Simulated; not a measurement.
# ZnC3: one candidate of a structure search, part 3 of 4

Aim: relax a trial structure of ZnC3 and see where it ends.

DFT PBE, scalar-relativistic, plane waves, PAW.

### 6 Final relaxation

The end of the coarse run is made exact in the group found at a tolerance of 0.06 Å and reduced to its primitive cell.

File input.yaml:

```yaml
crystal:
  lattice:
    - [3.0654703171, 0.0, 0.0]
    - [-1.5327351586, 2.6547751692, 0.0]
    - [0.0, 0.0, 7.2352219114]
  atoms:
    - { symbol: Zn, position: [0.0, 0.0, 0.5] }
    - { symbol: C, position: [0.5, 0.0, 0.0] }
    - { symbol: C, position: [0.0, 0.5, 0.0] }
    - { symbol: C, position: [0.5, 0.5, 0.0] }
basis:
  ecutwfc: 420
kpoints:
  mp_grid: { grid: [18, 18, 6] }
hamiltonian:
  xc: pbe
scf:
  occupations: { method: gaussian, width: 0.1 }
output:
  forces: true
  stress: true
  eigenvalues: true
  write_density: true
  write_potential: true
  elf: true
  volumetric_format: npy
relax:
  adjacent_minimum: "off"
  f_tol: 0.01
  max_steps: 80
  cell: { stress_tol: 0.05 }
```

Started as:

```sh
$ dft run input.yaml --threads 1 --pin off --max-ram 2560MiB --backend cpu --events-out ev --progress --plain --runs-dir out
```

The program printed:

```text
Warning: RAYON_NUM_THREADS=1 ignored (pool sized by the plan → 1); use --threads N
Engine: dft, aarch64-unknown-linux-gnu
Pseudopotentials: kind: paw
Pseudopotential: Zn, paw, valence charge 12, recommended cutoff 420 eV (normal), Zn.paw
Pseudopotential: C, paw, valence charge 4, recommended cutoff 420 eV (normal), C.paw
Functional definition: PBE
  parameter kappa = 0.804
  parameter beta = 0.06672455060314922
  exchange = pbe_x(kappa = kappa, mu = beta*pi^2/3)
  correlation = pbe_c(beta = beta)
Crystal: 4 atoms, lattice volume = 58.881 Å³
Basis set: ecut = 420 eV, 1153 PW (Γ), exchange–correlation on 48×48×100 points (8 copies of the dense FFT grid, shifted against one another)
Bands: 16, of which v1, the nominal top of the filled ones, is band 12 counted from 1 (11 counted from 0)
Symmetry: 24 space group operations
Space group: P6/mmm (ITA 191), of the structure as read, at distance tolerance 3.9e-5 Å
k-points: 148 of 1944
Non-local potential: Zn, projectors of the file, l = 0: 2, l = 1: 2, l = 2: 3, l = 3: 1
Non-local potential: C, projectors of the file, l = 0: 2, l = 1: 2, l = 2: 1
PAW form: soft (Blöchl's): semilocal exchange-correlation on the pseudo side does not see the compensation charge
PAW one-centre angular grid: Zn, 590 points (default); XC on 64 Gauss nodes
PAW one-centre angular grid: C, 110 points (default); XC on 64 Gauss nodes
Initial density: superposition of atomic densities (neutral atoms: chi_scale 0, normalization atom), corrected by the library's trained network
Initial wavefunctions: pseudopotential atomic-orbital guess
Functional: x = pbe(κ = 0.804, μ = 0.2195149727645171), c = pbe(β = 0.06672455060314922)
SCF iter   1: F=—  HF=-4063.667849 eV  |F-HF|=—  |Δ(HF+E_count)|=         —  Δρ=3.29e-2  dr2=1.77e0  ethr=1.77e-3  ⟨swp⟩=5.1  Hψ=11750  notcnv=0
preconditioner: auto → LDOS  [metal: Δε(μ)=0.026 eV  Ē_g=10.556 eV  σ=0.100 eV  W_gap=0.14  n_scr=4 (ndim 8)  ℏωp=23.7 eV  f_vac=0.017  D(μ)=1.16/eV (n_scr^D=4)  β→1.0]
SCF iter   2: F=—  HF=-4063.431613 eV  |F-HF|=—  |Δ(HF+E_count)|=   2.36e-1  Δρ=1.01e-2  dr2=1.48e-1  ethr=1.77e-3  ⟨swp⟩=2.0  Hψ=5850  notcnv=0  defer=6
SCF iter   3: F=—  HF=-4063.409993 eV  |F-HF|=—  |Δ(HF+E_count)|=   2.16e-2  Δρ=3.37e-3  dr2=3.97e-3  ethr=6.19e-4  ⟨swp⟩=3.0  Hψ=5236  notcnv=0  defer=4
SCF iter   4: F=—  HF=-4063.408190 eV  |F-HF|=—  |Δ(HF+E_count)|=   1.80e-3  Δρ=1.06e-3  dr2=1.41e-3  ethr=1.66e-5  ⟨swp⟩=2.0  Hψ=3527  notcnv=0  defer=4
SCF iter   5: F=—  HF=-4063.408123 eV  |F-HF|=—  |Δ(HF+E_count)|=   6.63e-5  Δρ=3.35e-4  dr2=1.01e-4  ethr=5.87e-6  ⟨swp⟩=2.6  Hψ=3398  notcnv=0  defer=4
SCF iter   6: F=—  HF=-4063.408137 eV  |F-HF|=—  |Δ(HF+E_count)|=   1.34e-5  Δρ=7.29e-5  dr2=2.24e-6  ethr=4.19e-7  ⟨swp⟩=1.8  Hψ=3330  notcnv=0  defer=4
SCF iter   7: F=—  HF=-4063.408172 eV  |F-HF|=—  |Δ(HF+E_count)|=   3.55e-5  Δρ=2.40e-5  dr2=1.61e-6  ethr=9.32e-9  ⟨swp⟩=2.0  Hψ=4116  notcnv=0  defer=4
SCF iter   8: F=—  HF=-4063.408172 eV  |F-HF|=—  |Δ(HF+E_count)|=   6.83e-8  Δρ=5.96e-6  dr2=1.14e-7  ethr=6.70e-9  ⟨swp⟩=1.0  Hψ=2369  notcnv=0  defer=4
SCF iter   9: F=-4063.408172 eV  HF=-4063.408172 eV  |F-HF|=4.66e-9  |Δ(HF+E_count)|=   1.88e-9  Δρ=1.29e-6  dr2=5.09e-9  ethr=4.17e-10  ⟨swp⟩=8.2  Hψ=14630  notcnv=0
SCF 1 converged in 9 iterations: F = -4063.408172 eV  dr2 = 5.09e-9
relax step   1: F+E_penalty+E_count = -4063.40817240 eV  Δ(F+E_penalty+E_count) = +0.000e0 eV  max|allowed force component| = 7.757e-30 eV/Å  Δτ_max = 0.0000 Å  P = -1.685 GPa  Ω = 58.881 Å³  (9 SCF iters, dr2 threshold 1.00e-7 eV, accepted)
Crystal: 4 atoms, lattice volume = 58.426 Å³
Basis set: ecut = 420 eV, 1129 PW (Γ), exchange–correlation on 48×48×100 points (8 copies of the dense FFT grid, shifted against one another)
Initial density: handed on by an earlier stage of this run
Initial wavefunctions: those handed on with the density
iter 1 solved again at ethr=7.72e-6 eV; its pass at ethr=3.10e-3 eV (dr2=1.85e-3 eV) is discarded
SCF iter   1: F=—  HF=-4063.413437 eV  |F-HF|=—  |Δ(HF+E_count)|=         —  Δρ=7.64e-4  dr2=1.85e-3  ethr=7.72e-6  ⟨swp⟩=1.3  Hψ=13517  notcnv=0
preconditioner: auto → LDOS  [metal: Δε(μ)=0.008 eV  Ē_g=10.521 eV  σ=0.100 eV  W_gap=0.04  n_scr=4 (ndim 8)  ℏωp=23.8 eV  f_vac=0.024  D(μ)=1.92/eV (n_scr^D=10)  β→1.0]
SCF iter   2: F=—  HF=-4063.413120 eV  |F-HF|=—  |Δ(HF+E_count)|=   3.17e-4  Δρ=1.95e-4  dr2=5.61e-5  ethr=7.69e-6  ⟨swp⟩=1.9  Hψ=2537  notcnv=0
SCF iter   3: F=—  HF=-4063.413165 eV  |F-HF|=—  |Δ(HF+E_count)|=   4.45e-5  Δρ=4.12e-5  dr2=1.06e-6  ethr=2.34e-7  ⟨swp⟩=2.3  Hψ=3640  notcnv=0
SCF iter   4: F=—  HF=-4063.413166 eV  |F-HF|=—  |Δ(HF+E_count)|=   9.07e-7  Δρ=4.47e-5  dr2=8.35e-7  ethr=1.67e-9  ⟨swp⟩=11.2  Hψ=22371  notcnv=0
SCF iter   5: F=-4063.413165 eV  HF=-4063.413165 eV  |F-HF|=4.53e-7  |Δ(HF+E_count)|=   1.78e-7  Δρ=2.56e-5  dr2=2.72e-7  ethr=1.67e-9  ⟨swp⟩=7.2  Hψ=16090  notcnv=0
SCF 2 converged in 5 iterations: F = -4063.413165 eV  dr2 = 2.72e-7
relax step   2: F+E_penalty+E_count = -4063.41316503 eV  Δ(F+E_penalty+E_count) = -4.993e-3 eV  max|allowed force component| = 1.973e-30 eV/Å  Δτ_max = 0.0000 Å  P = -1.108 GPa  Ω = 58.426 Å³  energy of the carried Pulay correction = +8.317e-4 eV  (5 SCF iters, dr2 threshold 4.00e-7 eV, accepted)
Crystal: 4 atoms, lattice volume = 57.702 Å³
Basis set: ecut = 420 eV, 1105 PW (Γ), exchange–correlation on 48×48×100 points (8 copies of the dense FFT grid, shifted against one another)
iter 1 solved again at ethr=3.12e-5 eV; its pass at ethr=3.10e-3 eV (dr2=7.48e-3 eV) is discarded
SCF iter   1: F=—  HF=-4063.418608 eV  |F-HF|=—  |Δ(HF+E_count)|=         —  Δρ=1.49e-3  dr2=7.46e-3  ethr=3.12e-5  ⟨swp⟩=1.2  Hψ=13813  notcnv=0
preconditioner: auto → LDOS  [metal: Δε(μ)=0.009 eV  Ē_g=10.609 eV  σ=0.100 eV  W_gap=0.05  n_scr=4 (ndim 8)  ℏωp=23.9 eV  f_vac=0.016  D(μ)=1.61/eV (n_scr^D=4)  β→1.0]
SCF iter   2: F=—  HF=-4063.417361 eV  |F-HF|=—  |Δ(HF+E_count)|=   1.25e-3  Δρ=3.68e-4  dr2=2.26e-4  ethr=3.11e-5  ⟨swp⟩=1.9  Hψ=2532  notcnv=0
SCF iter   3: F=—  HF=-4063.417424 eV  |F-HF|=—  |Δ(HF+E_count)|=   6.29e-5  Δρ=1.12e-4  dr2=5.05e-6  ethr=9.41e-7  ⟨swp⟩=2.3  Hψ=3578  notcnv=0
SCF iter   4: F=—  HF=-4063.417428 eV  |F-HF|=—  |Δ(HF+E_count)|=   4.68e-6  Δρ=1.55e-4  dr2=9.56e-6  ethr=1.67e-9  ⟨swp⟩=12.4  Hψ=23712  notcnv=0
SCF iter   5: F=-4063.417423 eV  HF=-4063.417424 eV  |F-HF|=4.11e-7  |Δ(HF+E_count)|=   4.37e-6  Δρ=3.06e-5  dr2=3.79e-7  ethr=1.67e-9  ⟨swp⟩=7.7  Hψ=16788  notcnv=0
SCF 3 converged in 5 iterations: F = -4063.417423 eV  dr2 = 3.79e-7
relax step   3: F+E_penalty+E_count = -4063.41742343 eV  Δ(F+E_penalty+E_count) = -4.258e-3 eV  max|allowed force component| = 6.308e-30 eV/Å  Δτ_max = 0.0000 Å  P = +0.111 GPa  Ω = 57.702 Å³  energy of the carried Pulay correction = +2.124e-3 eV  (5 SCF iters, dr2 threshold 4.00e-7 eV, accepted)
Crystal: 4 atoms, lattice volume = 57.855 Å³
iter 1 solved again at ethr=1.57e-7 eV; its pass at ethr=3.10e-3 eV (dr2=3.77e-5 eV) is discarded
SCF iter   1: F=—  HF=-4063.417154 eV  |F-HF|=—  |Δ(HF+E_count)|=         —  Δρ=1.80e-4  dr2=2.63e-5  ethr=1.57e-7  ⟨swp⟩=2.3  Hψ=15460  notcnv=0
preconditioner: auto → LDOS  [metal: Δε(μ)=0.054 eV  Ē_g=10.585 eV  σ=0.100 eV  W_gap=0.29  n_scr=4 (ndim 8)  ℏωp=23.9 eV  f_vac=0.017  D(μ)=1.59/eV (n_scr^D=4)  β→1.0]
SCF iter   2: F=—  HF=-4063.417181 eV  |F-HF|=—  |Δ(HF+E_count)|=   2.71e-5  Δρ=1.35e-4  dr2=5.76e-6  ethr=1.10e-7  ⟨swp⟩=2.0  Hψ=4166  notcnv=0
SCF iter   3: F=—  HF=-4063.417183 eV  |F-HF|=—  |Δ(HF+E_count)|=   1.44e-6  Δρ=1.33e-4  dr2=7.44e-6  ethr=2.40e-8  ⟨swp⟩=2.0  Hψ=3569  notcnv=0
SCF iter   4: F=—  HF=-4063.417180 eV  |F-HF|=—  |Δ(HF+E_count)|=   3.31e-6  Δρ=3.37e-5  dr2=5.57e-7  ethr=2.40e-8  ⟨swp⟩=2.0  Hψ=3286  notcnv=0
SCF iter   5: F=-4063.417179 eV  HF=-4063.417179 eV  |F-HF|=1.15e-8  |Δ(HF+E_count)|=   2.01e-7  Δρ=4.50e-6  dr2=9.30e-9  ethr=1.56e-10  ⟨swp⟩=7.1  Hψ=16218  notcnv=0
SCF 4 converged in 5 iterations: F = -4063.417179 eV  dr2 = 9.30e-9
relax step   4: F+E_penalty+E_count = -4063.41717938 eV  Δ(F+E_penalty+E_count) = +2.441e-4 eV  max|allowed force component| = 1.779e-30 eV/Å  Δτ_max = 0.0000 Å  P = +0.011 GPa  Ω = 57.855 Å³  energy of the carried Pulay correction = +1.812e-3 eV  (5 SCF iters, dr2 threshold 3.75e-8 eV, accepted)
Crystal: 4 atoms, lattice volume = 58.080 Å³
iter 1 solved again at ethr=7.45e-7 eV; its pass at ethr=3.10e-3 eV (dr2=1.79e-4 eV) is discarded
SCF iter   1: F=—  HF=-4063.416741 eV  |F-HF|=—  |Δ(HF+E_count)|=         —  Δρ=2.72e-4  dr2=1.25e-4  ethr=7.45e-7  ⟨swp⟩=2.2  Hψ=15629  notcnv=0
preconditioner: auto → LDOS  [metal: Δε(μ)=0.058 eV  Ē_g=10.584 eV  σ=0.100 eV  W_gap=0.31  n_scr=4 (ndim 8)  ℏωp=23.9 eV  f_vac=0.028  D(μ)=1.59/eV (n_scr^D=4)  β→1.0]
SCF iter   2: F=—  HF=-4063.416725 eV  |F-HF|=—  |Δ(HF+E_count)|=   1.53e-5  Δρ=1.64e-4  dr2=1.04e-5  ethr=5.23e-7  ⟨swp⟩=2.4  Hψ=4012  notcnv=0
SCF iter   3: F=—  HF=-4063.416769 eV  |F-HF|=—  |Δ(HF+E_count)|=   4.37e-5  Δρ=2.28e-4  dr2=1.98e-5  ethr=4.31e-8  ⟨swp⟩=2.0  Hψ=3579  notcnv=0
SCF iter   4: F=—  HF=-4063.416759 eV  |F-HF|=—  |Δ(HF+E_count)|=   1.06e-5  Δρ=1.19e-5  dr2=7.29e-8  ethr=4.31e-8  ⟨swp⟩=2.0  Hψ=3549  notcnv=0
SCF iter   5: F=—  HF=-4063.416760 eV  |F-HF|=—  |Δ(HF+E_count)|=   1.22e-6  Δρ=2.21e-6  dr2=3.81e-9  ethr=4.18e-11  ⟨swp⟩=9.5  Hψ=17090  notcnv=0
SCF iter   6: F=-4063.416760 eV  HF=-4063.416760 eV  |F-HF|=4.55e-12  |Δ(HF+E_count)|=   1.44e-9  Δρ=2.31e-7  dr2=5.41e-11  ethr=1.59e-11  ⟨swp⟩=5.1  Hψ=13519  notcnv=0
SCF 5 converged in 6 iterations: F = -4063.416760 eV  dr2 = 5.41e-11
relax step   5: F+E_penalty+E_count = -4063.41675974 eV  Δ(F+E_penalty+E_count) = +4.196e-4 eV  max|allowed force component| = 1.972e-30 eV/Å  Δτ_max = 0.0000 Å  P = -0.041 GPa  Ω = 58.080 Å³  energy of the carried Pulay correction = +1.334e-3 eV  (6 SCF iters, dr2 threshold 1.00e-8 eV, accepted)
Crystal: 4 atoms, lattice volume = 58.175 Å³
iter 1 solved again at ethr=5.57e-7 eV; its pass at ethr=3.10e-3 eV (dr2=1.34e-4 eV) is discarded
SCF iter   1: F=—  HF=-4063.416536 eV  |F-HF|=—  |Δ(HF+E_count)|=         —  Δρ=1.75e-4  dr2=1.12e-4  ethr=5.57e-7  ⟨swp⟩=2.1  Hψ=15399  notcnv=0
preconditioner: auto → LDOS  [metal: Δε(μ)=0.057 eV  Ē_g=10.589 eV  σ=0.100 eV  W_gap=0.30  n_scr=4 (ndim 8)  ℏωp=23.9 eV  f_vac=0.034  D(μ)=1.58/eV (n_scr^D=4)  β→1.0]
SCF iter   2: F=—  HF=-4063.416528 eV  |F-HF|=—  |Δ(HF+E_count)|=   8.14e-6  Δρ=1.04e-4  dr2=5.86e-6  ethr=4.68e-7  ⟨swp⟩=1.7  Hψ=2967  notcnv=0
SCF iter   3: F=—  HF=-4063.416572 eV  |F-HF|=—  |Δ(HF+E_count)|=   4.44e-5  Δρ=1.95e-4  dr2=1.41e-5  ethr=2.44e-8  ⟨swp⟩=2.0  Hψ=3659  notcnv=0
SCF iter   4: F=-4063.416565 eV  HF=-4063.416565 eV  |F-HF|=4.04e-9  |Δ(HF+E_count)|=   7.33e-6  Δρ=3.30e-6  dr2=1.33e-8  ethr=5.73e-11  ⟨swp⟩=8.0  Hψ=17331  notcnv=0
SCF 6 converged in 4 iterations: F = -4063.416565 eV  dr2 = 1.33e-8
relax step   6: F+E_penalty+E_count = -4063.41656453 eV  Δ(F+E_penalty+E_count) = +1.952e-4 eV  max|allowed force component| = 3.616e-30 eV/Å  Δτ_max = 0.0000 Å  P = +0.003 GPa  Ω = 58.175 Å³  energy of the carried Pulay correction = +1.118e-3 eV  (4 SCF iters, dr2 threshold 1.37e-8 eV, accepted)
Initial wavefunctions: pseudopotential atomic-orbital guess (no wavefunctions were taken with the density)
iter 1 solved again at ethr=1.70e-7 eV; its pass at ethr=3.10e-3 eV (dr2=4.07e-5 eV) is discarded
SCF iter   1: F=—  HF=-4063.415554 eV  |F-HF|=—  |Δ(HF+E_count)|=         —  Δρ=5.75e-5  dr2=4.04e-7  ethr=1.70e-7  ⟨swp⟩=3.4  Hψ=18738  notcnv=0
preconditioner: auto → LDOS  [metal: Δε(μ)=0.059 eV  Ē_g=10.589 eV  σ=0.100 eV  W_gap=0.31  n_scr=4 (ndim 8)  ℏωp=23.9 eV  f_vac=0.032  D(μ)=1.57/eV (n_scr^D=4)  β→1.0]
SCF iter   2: F=—  HF=-4063.415593 eV  |F-HF|=—  |Δ(HF+E_count)|=   3.89e-5  Δρ=3.13e-5  dr2=4.18e-7  ethr=1.68e-9  ⟨swp⟩=2.0  Hψ=4171  notcnv=0
SCF iter   3: F=—  HF=-4063.415593 eV  |F-HF|=—  |Δ(HF+E_count)|=   1.12e-7  Δρ=2.30e-5  dr2=1.91e-7  ethr=1.68e-9  ⟨swp⟩=2.0  Hψ=3553  notcnv=0
SCF iter   4: F=—  HF=-4063.415593 eV  |F-HF|=—  |Δ(HF+E_count)|=   8.28e-8  Δρ=8.50e-6  dr2=2.52e-8  ethr=7.97e-10  ⟨swp⟩=2.0  Hψ=3184  notcnv=0
SCF iter   5: F=—  HF=-4063.415593 eV  |F-HF|=—  |Δ(HF+E_count)|=   1.19e-8  Δρ=1.77e-6  dr2=9.88e-10  ethr=1.05e-10  ⟨swp⟩=2.0  Hψ=3418  notcnv=0
SCF iter   6: F=-4063.415593 eV  HF=-4063.415593 eV  |F-HF|=2.32e-11  |Δ(HF+E_count)|=  4.55e-10  Δρ=2.22e-7  dr2=1.68e-11  ethr=1.00e-12  ⟨swp⟩=5.7  Hψ=13553  notcnv=0
SCF 7 converged in 6 iterations: F = -4063.415593 eV  dr2 = 1.68e-11
relax step   7: F+E_penalty+E_count = -4063.41559289 eV  Δ(F+E_penalty+E_count) = +9.716e-4 eV  max|allowed force component| = 2.495e-30 eV/Å  Δτ_max = 0.0000 Å  P = -0.027 GPa  Ω = 58.175 Å³  stress off target by 4.57e-2 GPa  SCF on the basis re-selected at this cell (its energy is not comparable with the rows above)  (6 SCF iters)
basis re-selected at this cell: Δ(F+E_penalty+E_count) = +9.716e-4 eV, ΔP = -0.030 GPa vs the last step (what re-selecting the basis moved, of the pressure what is left beyond the Pulay correction that the steps carried, after the strain that the cell walked since its last selection, with what the two solves' SCF thresholds leave and, on support functions, any second-order correction that the steps lacked; it is no measure of the basis error at this ecutwfc). This SCF's stress stands 4.57e-2 GPa from its target on what of the cell is left free (relax.cell.stress_tol is 5.00e-2 GPa) and its largest allowed force component is 2.50e-30 eV/Å (relax.f_tol is 1.00e-2 eV/Å): within both
SCF converged after 6 iterations
Free energy (F): -4063.415593 eV
Harris-Foulkes:  -4063.415593 eV  (|F-HF|=2.32e-11)
Internal energy: -4063.407727 eV  (E = F + TS)
E sigma→0 (E₀):  -4063.411660 eV
Entropy (-TS):   -0.007866 eV (-1.966 meV/atom)
Fermi energy:    5.684589 eV
--- Per-component energies (eV) ---
  E_band       = -60.021748
  E_kinetic    = 397.229682
  E_local      = -2493.412380  (includes V_loc(G=0)·N_el)
  E_nonlocal   = 693.262422
  E_hartree    = 991.123403
  E_xc         = -277.639146
  E_vxc        = -225.401545  (∫ρ·V_xc dr)
  E_paw        = -2123.444884  (= ΣΔE_a)
  E_vpaw       = -413.946294  (= ΣTr[D̂ρ^β])
  E_aug_tail   = -0.000271  (compensation charges beyond the density's cutoff)
  E_ewald      = -1250.526554
  E_smearing   = -0.007866  (= −TS)
  E_closure    = -0.000000  (closes the sum)
  Σ components = -4063.415593   (vs F -4063.415593, Δ=0.00e0)
--- Forces (eV/Å), atoms counted from 1 ---
  atom   1  Zn     0.00000000    -0.00000000     0.00000000
  atom   2  C     -0.00000000    -0.00000000     0.00000000
  atom   3  C     -0.00000000    -0.00000000     0.00000000
  atom   4  C      0.00000000     0.00000000     0.00000000
  max |Σ_I F_I| component: 2.64e-30 eV/Å
--- Stress (GPa, compression-positive) ---
       -0.045731       0.000000       0.000000
        0.000000      -0.045731       0.000000
        0.000000       0.000000       0.010198
  P = ⅓ Tr σ = -0.0271 GPa (-0.271 kbar)
--- Band table (eV; the first three rows and the last of 148) ---
  k-point 0: bands = ["-15.8405", "-8.1014", "-3.4558", "-1.6676", "-1.2935", "-1.2935", "-1.1361", "-1.1361", "-0.8488", "-0.8488", "-0.2256", "4.6752", "4.6752", "6.2344", "10.1438", "10.1438"]
  k-point 1: bands = ["-15.8405", "-8.1015", "-3.4701", "-1.6662", "-1.2935", "-1.2935", "-1.1363", "-1.1363", "-0.8488", "-0.8488", "-0.1700", "4.6751", "4.6751", "5.9675", "10.1434", "10.1434"]
  k-point 2: bands = ["-15.8404", "-8.1019", "-3.4987", "-1.6637", "-1.2935", "-1.2935", "-1.1367", "-1.1367", "-0.8488", "-0.8488", "-0.0549", "4.6750", "4.6750", "5.5210", "10.1418", "10.1418"]
  k-point 147: bands = ["-12.2035", "-12.2035", "-6.8893", "-1.3227", "-1.3227", "-1.2338", "-1.2338", "-1.2069", "1.5538", "1.5538", "3.4325", "3.4325", "6.0069", "7.6491", "7.6491", "7.7378"]
--- Relaxed structure (6 steps of the walk, 6 accepted, 1 SCFs on fresh bases) ---
  F+E_penalty+E_count = -4063.41559289 eV   max|allowed force component| = 2.495e-30 eV/Å   (the final SCF, on the basis selected at the relaxed cell)
  cell:  # Å, volume = 58.1747 Å³
    - [3.0414442013731886, 2.864132080296879e-11, -2.362965430838403e-19]
    - [-1.5207221007113985, 2.6339679425677347, 1.1814827154384015e-19]
    - [-5.577147221283153e-19, -1.9281968726233105e-32, 7.261788438922695]
  atoms:
    - { symbol: Zn, position: [-8.425943506694157e-35, -4.7230389052124836e-35, 0.5000000000000001] }
    - { symbol: C, position: [0.5, 3.2322222113773853e-50, 0.0] }
    - { symbol: C, position: [-5.551115123125783e-17, 0.5, 0.0] }
    - { symbol: C, position: [0.49999999999999994, 0.49999999999999994, 0.0] }
```

Run time: 2.2 min. Hardware: 1 thread of Arm Neoverse N1, shared host; peak memory 0.42 GiB.

Step by step:

| step | energy from step 1 (eV/cell) | largest force component (eV/Å) | pressure (GPa) | volume (Å³) |
| --- | --- | --- | --- | --- |
| 1 | 0.0000 | 0.0000 | -1.69 | 58.88 |
| 2 | -0.0050 | 0.0000 | -1.11 | 58.43 |
| 3 | -0.0093 | 0.0000 | 0.11 | 57.70 |
| 4 | -0.0090 | 0.0000 | 0.01 | 57.86 |
| 5 | -0.0086 | 0.0000 | -0.04 | 58.08 |
| 6 | -0.0084 | 0.0000 | 0.00 | 58.17 |
| 7 | -0.0074 | 0.0000 | -0.03 | 58.17 |

Step 1 is the start. Step 7 repeats the geometry before it on a plane-wave basis chosen anew for that cell, so its energy need not be comparable with the rows above.

|  | before | after | change |
| --- | --- | --- | --- |
| a (Å) | 3.065 | 3.041 | -0.8 % |
| b (Å) | 3.065 | 3.041 | -0.8 % |
| c (Å) | 7.235 | 7.262 | +0.4 % |
| volume (Å³/atom) | 14.72 | 14.54 | -1.2 % |
| shortest distance (Å) | 1.533 | 1.521 | -0.8 % |
| space group (0.01 Å) | P6/mmm | P6/mmm | same |

Forces and stress were held to the start's 24 operations: a distortion of lower symmetry was not tested.

Density in a lattice plane of the grid's cell (edges 3.04 and 7.26 Å, at 1.000 of the third edge), which holds Zn and C.

Ten even steps from '0' (0.01 e/Å³) to '9' (41.22 e/Å³):
```
0000000000
0000000000
0000000000
0000000000
0000000000
0000000000
0000000000
0000000000
3100000001
9400000004
3100000001
0000000000
0000000000
0000000000
0000000000
0000000000
0000000000
0000000000
0000000000
0000000000
```
Columns run along the first of these edges and rows up along the second, over one cell in 10 and 20 even steps from the bottom left corner. Atoms in the plane (fractional): Zn at (1.00, 0.50), C at (0.50, 0.00).

ELF in the same plane.

Values, 12 rows by 6 columns:
```
0.02 0.22 0.70 0.72 0.70 0.22
0.01 0.05 0.26 0.41 0.26 0.05
0.04 0.03 0.02 0.02 0.02 0.03
0.21 0.22 0.19 0.13 0.19 0.22
0.09 0.19 0.24 0.29 0.24 0.19
0.00 0.05 0.23 0.34 0.23 0.05
0.09 0.19 0.24 0.29 0.24 0.19
0.21 0.22 0.19 0.13 0.19 0.22
0.04 0.03 0.02 0.02 0.02 0.03
0.01 0.05 0.26 0.41 0.26 0.05
0.02 0.22 0.70 0.72 0.70 0.22
0.02 0.33 0.63 0.01 0.63 0.33
```
Columns run along the first of these edges and rows up along the second, over one cell in 6 and 12 even steps from the bottom left corner. Atoms in the plane (fractional): Zn at (1.00, 0.50), C at (0.50, 0.00).

Both are smooth fields of the valence electrons: close to the nuclei they are not physical.

Maxima of ELF outside the ion cores: 0.81 on the C–C line, 0.7 Å from C; 0.74 beside C, off the lines to its neighbours, 0.8 Å from C.

### 7 Variant: f_tol 0.005, max_displacement 0.5, accuracy low, ecutwfc left out

input.yaml, as its differences from that of step 6:

```diff
@@ -10,4 +10,2 @@
     - { symbol: C, position: [0.5, 0.5, 0.0] }
-basis:
-  ecutwfc: 420
 kpoints:
@@ -20,12 +18,10 @@
   forces: true
+  eigenvalues: true
   stress: true
-  eigenvalues: true
-  write_density: true
-  write_potential: true
-  elf: true
-  volumetric_format: npy
 relax:
   adjacent_minimum: "off"
-  f_tol: 0.01
+  f_tol: 0.005
   max_steps: 80
   cell: { stress_tol: 0.05 }
+  max_displacement: 0.5
+accuracy: low
```

Started as:

```sh
$ dft run input.yaml --threads 1 --pin off --max-ram 2560MiB --backend cpu --events-out ev --progress --plain --runs-dir out
```

The program printed (excerpt; [...] marks lines left out):

```text
Warning: RAYON_NUM_THREADS=1 ignored (pool sized by the plan → 1); use --threads N
[...]
Pseudopotentials: kind: paw
Pseudopotential: Zn, paw, valence charge 12, recommended cutoff 420 eV (normal), Zn.paw
Pseudopotential: C, paw, valence charge 4, recommended cutoff 420 eV (normal), C.paw
Functional definition: PBE
[...]
Crystal: 4 atoms, lattice volume = 58.881 Å³
[...]
    - [3.041432654322704, 2.8641211726506284e-11, -2.330314274056975e-19]
    - [-1.520716327186156, 2.633957942528676, 1.1651571370474913e-19]
    - [-5.500082907967897e-19, -5.909953262839248e-33, 7.262232172818948]
  atoms:
    - { symbol: Zn, position: [-2.407412430484045e-34, -1.7286322393118678e-34, 0.4999999999999999] }
    - { symbol: C, position: [0.5, -8.077935669463161e-28, 6.018531076210112e-36] }
    - { symbol: C, position: [1.4506926362627632e-39, 0.5, -1.504632769052528e-36] }
    - { symbol: C, position: [0.5, 0.49999999999999994, 4.513898307157584e-36] }
```

Run time: 2 min. Hardware: 1 thread of Arm Neoverse N1, shared host; peak memory 0.41 GiB.

```
    run     ending  energy change  pressure (GPa)  gap (eV)  force (eV/Å)  cycles     time
 step 6  converged              0             0.0      0.00          0.00       -  2.2 min
variant  converged   0.0 meV/atom             0.0      0.00          0.00       -    2 min
```

Same state: the changed convergence setting and walk settings leaves the energy within 0.5 meV/atom.

[end of part 3 of 4]
